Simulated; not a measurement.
# TlI: one candidate structure, part 2 of 3

Aim: relax TlI from this start, CuAu (L1_0) type (P4/mmm, No. 123), and see where it ends.

DFT r2SCAN, scalar-relativistic, plane waves, PAW. Earlier steps stand in the parts before.

## (6) Relaxation repeated

File input.yaml:

```yaml
crystal:
  lattice:
    - [4.2438910654, 0.0, 0.0]
    - [0.0, 4.2438910654, 0.0]
    - [0.0, 0.0, 4.2472306155]
  atoms:
    - { symbol: Tl, position: [0.5, 0.5, 0.5] }
    - { symbol: I, position: [0.0, 0.0, 0.0] }
basis:
  ecutwfc: 500
kpoints:
  mp_grid: { grid: [6, 6, 6] }
hamiltonian:
  xc: r2scan
scf:
  occupations: { method: gaussian, width: 0.02 }
output:
  forces: true
  stress: true
  eigenvalues: true
relax:
  adjacent_minimum: "off"
  f_tol: 0.01
  max_steps: 80
  cell: { stress_tol: 0.05 }
```

On the command line:

```sh
$ dft run input.yaml --threads 1 --pin off --max-ram 2560MiB --backend cpu --events-out ev --progress --plain --runs-dir out
```

The log of the run, shortened:

```text
Warning: RAYON_NUM_THREADS=1 ignored (pool sized by the plan → 1); use --threads N
[...]
Pseudopotentials: kind: paw
Pseudopotential: Tl, paw, valence charge 13, recommended cutoff 500 eV (meta_gga), Tl.paw
Pseudopotential: I, paw, valence charge 17, recommended cutoff 500 eV (meta_gga), I.paw
Functional definition: r2SCAN
[...]
Crystal: 2 atoms, lattice volume = 76.495 Å³
[...]
--- Relaxed structure (1 steps of the walk, 1 accepted, 1 SCFs on fresh bases) ---
  F+E_penalty+E_count = -18988.07982280 eV   max|allowed force component| = 1.290e-28 eV/Å   (the final SCF, on the basis selected at the relaxed cell)
  cell:  # Å, volume = 76.4952 Å³
    - [4.2438910654, 0.0, 0.0]
    - [0.0, 4.2438910654, 0.0]
    - [0.0, 0.0, 4.2472306155]
  atoms:
    - { symbol: Tl, position: [0.49999999999999994, 0.49999999999999994, 0.5] }
    - { symbol: I, position: [0.0, 0.0, 0.0] }
```

It took 22 s on 1 thread of Arm Neoverse V1, shared host; peak memory 0.52 GiB.

Step by step:

| step | E - E(step 1) (eV/cell) | largest force component (eV/Å) | pressure (GPa) | volume (Å³) |
| --- | --- | --- | --- | --- |
| 1 | 0.0000 | 0.0000 | 0.00 | 76.50 |
| 2 | 0.0000 | 0.0000 | 0.00 | 76.50 |

Step 1 is the start. Step 2 repeats the geometry before it on a plane-wave basis chosen anew for that cell, so its energy need not be comparable with the rows above.

|  | before | after | change |
| --- | --- | --- | --- |
| a (Å) | 4.244 | 4.244 | 0.0 % |
| b (Å) | 4.244 | 4.244 | 0.0 % |
| c (Å) | 4.247 | 4.247 | 0.0 % |
| volume (Å³/atom) | 38.25 | 38.25 | 0.0 % |
| shortest distance (Å) | 3.676 | 3.676 | 0.0 % |
| space group (0.01 Å) | Pm-3m | Pm-3m | same |

## (7) Changed: starting moments, xc lda, occupations.method tetrahedron_uncorrected, spin_polarized true, ecutwfc left out, width left out

File input.yaml:

```yaml
crystal:
  lattice:
    - [4.2438910654, 0.0, 0.0]
    - [0.0, 4.2438910654, 0.0]
    - [0.0, 0.0, 4.2472306155]
  atoms:
    - { symbol: Tl, position: [0.5, 0.5, 0.5], spin: 0.2 }
    - { symbol: I, position: [0.0, 0.0, 0.0], spin: 0.2 }
kpoints:
  mp_grid: { grid: [6, 6, 6] }
hamiltonian:
  xc: lda
scf:
  occupations: { method: tetrahedron_uncorrected }
output:
  forces: true
  eigenvalues: true
  stress: true
magnetization:
  spin_polarized: true
```

On the command line:

```sh
$ dft run input.yaml --threads 1 --pin off --max-ram 2560MiB --backend cpu --events-out ev --progress --plain --runs-dir out
```

The log of the run, shortened:

```text
Warning: RAYON_NUM_THREADS=1 ignored (pool sized by the plan → 1); use --threads N
[...]
[... 1 set-up line as earlier in the session ...]
Pseudopotential: Tl, paw, valence charge 13, recommended cutoff 420 eV (normal), Tl.paw
Pseudopotential: I, paw, valence charge 17, recommended cutoff 420 eV (normal), I.paw
Functional definition: SPW92
[...]
Crystal: 2 atoms, lattice volume = 76.495 Å³
Basis set: ecut = 420 eV, 1503 PW (Γ)
Bands: 20, of which v1, the nominal top of the filled ones, is band 15 counted from 1 (14 counted from 0)
[... 1 set-up line as earlier in the session ...]
[...]
WARN: the starting moments were not kept: the SCF closed with an absolute magnetisation of 4.0e-7 μB, where they sum to 0.4 μB in size (2 sites). That is at most 0.1 of that sum. Measured as dr2_m measures the in/out step, that magnetisation stands 3.0e-14 eV from none, at or under the [...]
Fermi energy:    5.473539 eV
[...]
--- Forces (eV/Å), atoms counted from 1 ---
  atom   1  Tl     0.00000000    -0.00000000    -0.00000000
  atom   2  I     -0.00000000     0.00000000     0.00000000
[...]
--- Stress (GPa, compression-positive) ---
       -2.626127       0.000000       0.000000
        0.000000      -2.626127      -0.000000
        0.000000      -0.000000      -2.644041
  P = ⅓ Tr σ = -2.6321 GPa (-26.321 kbar)
--- Band table (eV; the first three rows and the last of 80) ---
  k-point 0 ↑: bands = ["-38.0931", "-38.0931", "-38.0929", "-38.0928", "-38.0925", "-6.2303", "-4.7476", "-4.7470", "-4.6500", "-4.6500", "-4.6500", "0.8590", "4.5599", "4.5667", "4.5667", "11.2283", "11.2332", "11.6703", "11.6753", "11.6753"]
[...]
```

Run time: 11 s. Hardware: 1 thread of Arm Neoverse V1, shared host; peak memory 0.38 GiB.

| run | ending | energy change | pressure (GPa) | gap (eV) | force (eV/Å) | cycles | time |
| --- | --- | --- | --- | --- | --- | --- | --- |
| step 6 | converged | - | 0.0 | 2.07 | 0.00 | - | 22 s |
| variant | converged | not comparable | -2.6 | 1.57 | 0.00 | 11 | 11 s |

Total energies don't compare across a change of functional; the pressure goes from 0.0 to -2.6 GPa and the gap on the mesh goes from 2.07 to 1.57 eV. The spin polarisation, smearing and cutoff changed too.

## (8) Stability test: the unmoved cell on a coarse mesh

File input.yaml:

```yaml
crystal:
  lattice:
    - [4.2438910654, 0.0, 0.0]
    - [0.0, 8.4877821308, 0.0]
    - [0.0, 0.0, 8.494461231]
  atoms:
    - { symbol: Tl, position: [0.5, 0.25, 0.25] }
    - { symbol: Tl, position: [0.5, 0.25, 0.75] }
    - { symbol: Tl, position: [0.5, 0.75, 0.25] }
    - { symbol: Tl, position: [0.5, 0.75, 0.75] }
    - { symbol: I, position: [0.0, 0.0, 0.0] }
    - { symbol: I, position: [0.0, 0.0, 0.5] }
    - { symbol: I, position: [0.0, 0.5, 0.0] }
    - { symbol: I, position: [0.0, 0.5, 0.5] }
basis:
  ecutwfc: 500
kpoints:
  mp_grid: { grid: [4, 2, 2] }
hamiltonian:
  xc: r2scan
scf:
  occupations: { method: gaussian, width: 0.1 }
output:
  forces: true
  stress: true
  eigenvalues: true
```

On the command line:

```sh
$ dft run input.yaml --threads 1 --pin off --max-ram 2560MiB --backend cpu --events-out ev --progress --plain --runs-dir out
```

The log of the run, shortened:

```text
[...]
SCF converged after 7 iterations
Free energy (F): -75952.265097 eV
[...]
E sigma→0 (E₀):  -75952.265097 eV
Fermi energy:    6.513549 eV
[...]
--- Forces (eV/Å), atoms counted from 1 ---
  atom   1  Tl     0.00000000     0.00000000     0.00000000
  atom   2  Tl     0.00000000     0.00000000     0.00000000
  atom   3  Tl     0.00000000     0.00000000     0.00000000
  atom   4  Tl     0.00000000     0.00000000     0.00000000
  atom   5  I      0.00000000    -0.00000000     0.00000000
  atom   6  I      0.00000000    -0.00000000     0.00000000
  atom   7  I      0.00000000    -0.00000000    -0.00000000
  atom   8  I      0.00000000    -0.00000000    -0.00000000
[...]
--- Stress (GPa, compression-positive) ---
        0.119943      -0.000000      -0.000000
       -0.000000       0.119943       0.000000
       -0.000000       0.000000       0.099093
  P = ⅓ Tr σ = 0.1130 GPa (1.130 kbar)
--- Band table (eV; the first three rows and the last of 12) ---
[...]
```

Wall time 38 s (1 thread of Arm Neoverse V1, shared host); peak memory 1.1 GiB.

The cell is 4 times the relaxed one, so that distortions of longer period can show.

(Part 2 of 3 ends here.)
